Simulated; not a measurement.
# Si3P2: one candidate of a structure search, part 2 of 3

Aim: relax a trial structure of Si3P2 and see where it ends.

DFT PBE, scalar-relativistic, plane waves, PAW.

## Step 4: Coarse relaxation, continued

The end of the coarse run is made exact in the group found at a tolerance of 0.06 Å and reduced to its primitive cell.

Contents of input.yaml:

```yaml
crystal:
  lattice:
    - [-2.2137254055, 2.2137254055, 4.0953176883]
    - [2.2137254055, -2.2137254055, 4.0953176883]
    - [2.2137254055, 2.2137254055, -4.0953176883]
  atoms:
    - { symbol: Si, position: [0.0, 0.0, 0.0] }
    - { symbol: Si, position: [0.3555664454, 0.3555664454, 0.0] }
    - { symbol: Si, position: [0.6444335546, 0.6444335546, 0.0] }
    - { symbol: P, position: [0.75, 0.25, 0.5] }
    - { symbol: P, position: [0.25, 0.75, 0.5] }
basis:
  ecutwfc: 420
kpoints:
  mp_grid: { grid: [6, 6, 6] }
hamiltonian:
  xc: pbe
scf:
  occupations: { method: gaussian, width: 0.1 }
  lower_state_search: "off"
output:
  forces: true
  stress: true
  eigenvalues: true
relax:
  adjacent_minimum: "off"
  f_tol: 0.04
  max_steps: 70
  cell: { stress_tol: 0.4 }
```

The run is started by

```
> dft run input.yaml --threads 1 --pin off --max-ram 2560MiB --backend cpu --events-out ev --progress --plain --runs-dir out
```

The program printed:

```text
Warning: RAYON_NUM_THREADS=1 ignored (pool sized by the plan → 1); use --threads N
Engine: dft, x86_64-unknown-linux-gnu
Pseudopotentials: kind: paw
Pseudopotential: Si, paw, valence charge 4, recommended cutoff 420 eV (normal), Si.paw
Pseudopotential: P, paw, valence charge 5, recommended cutoff 420 eV (normal), P.paw
Functional definition: PBE
  parameter kappa = 0.804
  parameter beta = 0.06672455060314922
  exchange = pbe_x(kappa = kappa, mu = beta*pi^2/3)
  correlation = pbe_c(beta = beta)
Crystal: 5 atoms, lattice volume = 80.278 Å³
Basis set: ecut = 420 eV, 1605 PW (Γ), exchange–correlation on 72×72×72 points (8 copies of the dense FFT grid, shifted against one another)
Bands: 16, of which v1, the nominal top of the filled ones, is band 11 counted from 1 (10 counted from 0)
Symmetry: 16 space group operations
Space group: I4/mmm (ITA 139), of the structure as read, at distance tolerance 4.3e-5 Å
k-points: 30 of 216
Non-local potential: Si, projectors of the file, l = 0: 2, l = 1: 2, l = 2: 2
Non-local potential: P, projectors of the file, l = 0: 2, l = 1: 2, l = 2: 2
PAW form: soft (Blöchl's): semilocal exchange-correlation on the pseudo side does not see the compensation charge
PAW one-centre angular grid: Si, 110 points (default); XC on 64 Gauss nodes
PAW one-centre angular grid: P, 110 points (default); XC on 64 Gauss nodes
Initial density: superposition of atomic densities (neutral atoms: chi_scale 0, normalization atom), corrected by the library's trained network
Initial wavefunctions: pseudopotential atomic-orbital guess
Functional: x = pbe(κ = 0.804, μ = 0.2195149727645171), c = pbe(β = 0.06672455060314922)
SCF iter   1: F=—  HF=-3417.068579 eV  |F-HF|=—  |Δ(HF+E_count)|=         —  Δρ=3.34e-3  dr2=1.56e-2  ethr=1.77e-3  ⟨swp⟩=6.9  Hψ=3207  notcnv=0
preconditioner: auto → Kerker (q_TF=auto, 2.199 Å⁻¹)  [metal: Δε(μ)=0.089 eV  Ē_g=8.281 eV  σ=0.100 eV  W_gap=0.47  n_scr=14 (ndim 8)  ℏωp=19.4 eV  f_vac=0.000  D(μ)=0.75/eV (n_scr^D=0)]
SCF iter   2: F=—  HF=-3417.066425 eV  |F-HF|=—  |Δ(HF+E_count)|=   2.15e-3  Δρ=1.94e-3  dr2=5.32e-3  ethr=7.10e-5  ⟨swp⟩=1.4  Hψ=752  notcnv=0
SCF iter   3: F=—  HF=-3417.065355 eV  |F-HF|=—  |Δ(HF+E_count)|=   1.07e-3  Δρ=2.69e-4  dr2=7.30e-5  ethr=2.42e-5  ⟨swp⟩=2.7  Hψ=766  notcnv=0
SCF iter   4: F=—  HF=-3417.065373 eV  |F-HF|=—  |Δ(HF+E_count)|=   1.79e-5  Δρ=8.46e-5  dr2=1.18e-5  ethr=3.32e-7  ⟨swp⟩=2.5  Hψ=738  notcnv=0
SCF iter   5: F=—  HF=-3417.065373 eV  |F-HF|=—  |Δ(HF+E_count)|=   6.42e-7  Δρ=1.87e-5  dr2=3.64e-7  ethr=5.35e-8  ⟨swp⟩=2.7  Hψ=790  notcnv=0
SCF iter   6: F=-3417.065374 eV  HF=-3417.065374 eV  |F-HF|=1.31e-8  |Δ(HF+E_count)|=   8.41e-8  Δρ=4.61e-6  dr2=2.76e-8  ethr=4.55e-10  ⟨swp⟩=9.1  Hψ=2696  notcnv=0
SCF 1 converged in 6 iterations: F = -3417.065374 eV  dr2 = 2.76e-8
relax step   1: F+E_penalty+E_count = -3417.06537355 eV  Δ(F+E_penalty+E_count) = +0.000e0 eV  max|allowed force component| = 4.606e-1 eV/Å  Δτ_max = 0.0000 Å  P = +0.779 GPa  Ω = 80.278 Å³  (6 SCF iters, dr2 threshold 1.00e-7 eV, accepted)
Crystal: 5 atoms, lattice volume = 79.984 Å³
Basis set: ecut = 420 eV, 1557 PW (Γ), exchange–correlation on 72×72×72 points (8 copies of the dense FFT grid, shifted against one another)
Initial density: handed on by an earlier stage of this run
Initial wavefunctions: those handed on with the density
iter 1 solved again at ethr=1.16e-4 eV; its pass at ethr=3.10e-3 eV (dr2=2.54e-2 eV) is discarded
SCF iter   1: F=—  HF=-3417.235654 eV  |F-HF|=—  |Δ(HF+E_count)|=         —  Δρ=5.19e-3  dr2=2.60e-2  ethr=1.16e-4  ⟨swp⟩=1.2  Hψ=3799  notcnv=0
preconditioner: auto → Kerker (q_TF=auto, 2.200 Å⁻¹)  [metal: Δε(μ)=0.044 eV  Ē_g=8.278 eV  σ=0.100 eV  W_gap=0.25  n_scr=14 (ndim 8)  ℏωp=19.5 eV  f_vac=0.000  D(μ)=1.51/eV (n_scr^D=10)]
SCF iter   2: F=—  HF=-3417.230849 eV  |F-HF|=—  |Δ(HF+E_count)|=   4.81e-3  Δρ=3.03e-3  dr2=7.90e-3  ethr=1.16e-4  ⟨swp⟩=1.0  Hψ=480  notcnv=0
SCF iter   3: F=—  HF=-3417.228849 eV  |F-HF|=—  |Δ(HF+E_count)|=   2.00e-3  Δρ=3.33e-4  dr2=8.20e-5  ethr=3.59e-5  ⟨swp⟩=2.4  Hψ=781  notcnv=0
SCF iter   4: F=—  HF=-3417.228837 eV  |F-HF|=—  |Δ(HF+E_count)|=   1.21e-5  Δρ=8.96e-5  dr2=5.10e-6  ethr=3.73e-7  ⟨swp⟩=2.4  Hψ=781  notcnv=0
SCF iter   5: F=-3417.228838 eV  HF=-3417.228838 eV  |F-HF|=3.67e-8  |Δ(HF+E_count)|=   1.46e-6  Δρ=1.27e-5  dr2=1.48e-7  ethr=2.27e-9  ⟨swp⟩=8.0  Hψ=2575  notcnv=0
SCF 2 converged in 5 iterations: F = -3417.228838 eV  dr2 = 1.48e-7
relax step   2: F+E_penalty+E_count = -3417.22883830 eV  Δ(F+E_penalty+E_count) = -1.635e-1 eV  max|allowed force component| = 7.326e-2 eV/Å  Δτ_max = 0.0564 Å  P = +0.255 GPa  Ω = 79.984 Å³  energy of the carried Pulay correction = +4.284e-5 eV  (5 SCF iters, dr2 threshold 5.00e-7 eV, accepted)
Crystal: 5 atoms, lattice volume = 80.135 Å³
iter 1 solved again at ethr=1.20e-7 eV; its pass at ethr=3.10e-3 eV (dr2=2.63e-5 eV) is discarded
SCF iter   1: F=—  HF=-3417.229241 eV  |F-HF|=—  |Δ(HF+E_count)|=         —  Δρ=1.82e-4  dr2=2.67e-5  ethr=1.20e-7  ⟨swp⟩=2.7  Hψ=3395  notcnv=0
preconditioner: auto → Kerker (q_TF=auto, 2.200 Å⁻¹)  [metal: Δε(μ)=0.074 eV  Ē_g=8.278 eV  σ=0.100 eV  W_gap=0.37  n_scr=14 (ndim 8)  ℏωp=19.5 eV  f_vac=0.000  D(μ)=1.44/eV (n_scr^D=10)]
SCF iter   2: F=—  HF=-3417.229232 eV  |F-HF|=—  |Δ(HF+E_count)|=   8.89e-6  Δρ=1.07e-4  dr2=9.18e-6  ethr=1.20e-7  ⟨swp⟩=1.0  Hψ=481  notcnv=0
SCF iter   3: F=-3417.229230 eV  HF=-3417.229230 eV  |F-HF|=4.97e-8  |Δ(HF+E_count)|=   2.08e-6  Δρ=1.22e-5  dr2=1.74e-7  ethr=1.52e-9  ⟨swp⟩=4.3  Hψ=2607  notcnv=0
SCF 3 converged in 3 iterations: F = -3417.229230 eV  dr2 = 1.74e-7
relax step   3: F+E_penalty+E_count = -3417.22923005 eV  Δ(F+E_penalty+E_count) = -3.918e-4 eV  max|allowed force component| = 2.401e-2 eV/Å  Δτ_max = 0.0030 Å  P = +0.065 GPa  Ω = 80.135 Å³  energy of the carried Pulay correction = +2.075e-5 eV  (3 SCF iters, dr2 threshold 3.35e-7 eV, accepted)
Initial wavefunctions: pseudopotential atomic-orbital guess (no wavefunctions were taken with the density)
iter 1 solved again at ethr=1.42e-7 eV; its pass at ethr=3.10e-3 eV (dr2=3.12e-5 eV) is discarded
SCF iter   1: F=—  HF=-3417.229531 eV  |F-HF|=—  |Δ(HF+E_count)|=         —  Δρ=3.77e-5  dr2=2.72e-7  ethr=1.42e-7  ⟨swp⟩=3.3  Hψ=4610  notcnv=0
preconditioner: auto → Kerker (q_TF=auto, 2.200 Å⁻¹)  [metal: Δε(μ)=0.075 eV  Ē_g=8.278 eV  σ=0.100 eV  W_gap=0.37  n_scr=14 (ndim 8)  ℏωp=19.5 eV  f_vac=0.000  D(μ)=1.43/eV (n_scr^D=10)]
SCF iter   2: F=—  HF=-3417.229528 eV  |F-HF|=—  |Δ(HF+E_count)|=   2.40e-6  Δρ=2.05e-5  dr2=9.67e-8  ethr=1.24e-9  ⟨swp⟩=2.7  Hψ=783  notcnv=0
SCF iter   3: F=—  HF=-3417.229528 eV  |F-HF|=—  |Δ(HF+E_count)|=   3.42e-7  Δρ=1.91e-6  dr2=3.68e-9  ethr=4.40e-10  ⟨swp⟩=2.3  Hψ=787  notcnv=0
SCF iter   4: F=-3417.229528 eV  HF=-3417.229528 eV  |F-HF|=2.82e-10  |Δ(HF+E_count)|=  9.55e-10  Δρ=7.09e-7  dr2=2.83e-10  ethr=1.45e-11  ⟨swp⟩=6.1  Hψ=2246  notcnv=0
SCF 4 converged in 4 iterations: F = -3417.229528 eV  dr2 = 2.83e-10
relax step   4: F+E_penalty+E_count = -3417.22952849 eV  Δ(F+E_penalty+E_count) = -2.984e-4 eV  max|allowed force component| = 2.394e-2 eV/Å  Δτ_max = 0.0000 Å  P = +0.071 GPa  Ω = 80.135 Å³  stress off target by 1.14e-1 GPa  SCF on the basis re-selected at this cell (its energy is not comparable with the rows above)  (4 SCF iters)
basis re-selected at this cell: Δ(F+E_penalty+E_count) = -2.984e-4 eV, ΔP = +0.006 GPa vs the last step (what re-selecting the basis moved, of the pressure what is left beyond the Pulay correction that the steps carried, after the strain that the cell walked since its last selection, with what the two solves' SCF thresholds leave and, on support functions, any second-order correction that the steps lacked; it is no measure of the basis error at this ecutwfc). This SCF's stress stands 1.14e-1 GPa from its target on what of the cell is left free (relax.cell.stress_tol is 4.00e-1 GPa) and its largest allowed force component is 2.39e-2 eV/Å (relax.f_tol is 4.00e-2 eV/Å): within both
SCF converged after 4 iterations
Free energy (F): -3417.229528 eV
Harris-Foulkes:  -3417.229528 eV  (|F-HF|=2.82e-10)
Internal energy: -3417.222375 eV  (E = F + TS)
E sigma→0 (E₀):  -3417.225952 eV
Entropy (-TS):   -0.007154 eV (-1.431 meV/atom)
Fermi energy:    9.390822 eV
--- Per-component energies (eV) ---
  E_band       = 74.537284
  E_kinetic    = 263.345672
  E_local      = -113.650671  (includes V_loc(G=0)·N_el)
  E_nonlocal   = 143.457113
  E_hartree    = 33.395525
  E_xc         = -290.584478
  E_vxc        = -264.580165  (∫ρ·V_xc dr)
  E_paw        = -2675.185251  (= ΣΔE_a)
  E_vpaw       = -20.825824  (= ΣTr[D̂ρ^β])
  E_aug_tail   = 0.000026  (compensation charges beyond the density's cutoff)
  E_ewald      = -778.000310
  E_smearing   = -0.007154  (= −TS)
  E_closure    = 0.000000  (closes the sum)
  Σ components = -3417.229528   (vs F -3417.229528, Δ=0.00e0)
--- Forces (eV/Å), atoms counted from 1 ---
  atom   1  Si    -0.00000000     0.00000000     0.00000000
  atom   2  Si    -0.00000000    -0.00000000     0.02393505
  atom   3  Si     0.00000000     0.00000000    -0.02393505
  atom   4  P     -0.00000000    -0.00000000     0.00000000
  atom   5  P      0.00000000    -0.00000000     0.00000000
  max |Σ_I F_I| component: 3.12e-17 eV/Å
--- Stress (GPa, compression-positive) ---
        0.113855       0.000000      -0.000000
        0.000000       0.113855      -0.000000
        0.000000       0.000000      -0.015718
  P = ⅓ Tr σ = 0.0707 GPa (0.707 kbar)
--- Band table (eV; the first three rows and the last of 30) ---
  k-point 0: bands = ["-5.4715", "0.1974", "3.0396", "3.0396", "3.0741", "3.9220", "4.0769", "4.8286", "6.4905", "6.4905", "6.7702", "7.5774", "7.5774", "9.2210", "11.5522", "15.3732"]
  k-point 1: bands = ["-5.0947", "-0.6510", "1.2906", "2.9983", "3.3777", "4.5583", "4.6925", "5.0705", "5.5147", "6.0021", "7.2528", "8.5834", "9.4982", "10.3715", "13.3907", "13.6481"]
  k-point 2: bands = ["-3.9799", "-1.5920", "0.1863", "0.4687", "2.2686", "3.9968", "5.8494", "6.0685", "7.4064", "8.2307", "8.7891", "10.5063", "10.8515", "11.4862", "12.0816", "12.2842"]
  k-point 29: bands = ["-4.5314", "-0.7528", "-0.2251", "1.4066", "2.1982", "2.1982", "7.3857", "7.3857", "9.0462", "9.0483", "9.0492", "11.1905", "11.2015", "11.2737", "11.2737", "12.6769"]
--- Relaxed structure (3 steps of the walk, 3 accepted, 1 SCFs on fresh bases) ---
  F+E_penalty+E_count = -3417.22952849 eV   max|allowed force component| = 2.394e-2 eV/Å   (the final SCF, on the basis selected at the relaxed cell)
  cell:  # Å, volume = 80.1352 Å³
    - [-2.2655681321944368, 2.2655681321944368, 3.9030953251994003]
    - [2.2655681321944368, -2.2655681321944368, 3.9030953251994003]
    - [2.2655681321944368, 2.2655681321944368, -3.9030953251994003]
  atoms:
    - { symbol: Si, position: [-1.5884513803405065e-19, -1.5884513803405055e-19, 5.097626715516302e-35] }
    - { symbol: Si, position: [0.34904651664760533, 0.34904651664760533, -2.7064653088667494e-35] }
    - { symbol: Si, position: [0.6509534833523944, 0.6509534833523944, -2.945654815924078e-35] }
    - { symbol: P, position: [0.7499999999999999, 0.24999999999999994, 0.49999999999999994] }
    - { symbol: P, position: [0.24999999999999994, 0.7499999999999999, 0.49999999999999994] }
```

Wall time 4.6 s (1 thread of AMD EPYC 9R45 (Zen 5), shared host); peak memory 0.43 GiB.

Relaxation path:

```
step  E - E(step 1) (eV/cell)  largest force component (eV/Å)  pressure (GPa)  volume (Å³)
   1                   0.0000                          0.4606            0.78        80.28
   2                  -0.1635                          0.0733            0.26        79.98
   3                  -0.1639                          0.0240            0.06        80.14
   4                  -0.1642                          0.0239            0.07        80.14
```

Step 1 is the start. Step 4 repeats the geometry before it on a plane-wave basis chosen anew for that cell, so its energy need not be comparable with the rows above.

Lengths and angles in the start's conventional setting:

|  | before | after | change |
| --- | --- | --- | --- |
| a (Å) | 4.427 | 4.531 | +2.3 % |
| b (Å) | 4.427 | 4.531 | +2.3 % |
| c (Å) | 8.191 | 7.806 | -4.7 % |
| volume (Å³/atom) | 16.06 | 16.03 | -0.2 % |
| shortest distance (Å) | 2.366 | 2.357 | -0.4 % |
| space group (0.01 Å) | I4/mmm | I4/mmm | same |

Forces and stress were held to the start's 16 operations: a distortion of lower symmetry was not tested.

(Part 2 of 3 ends here.)
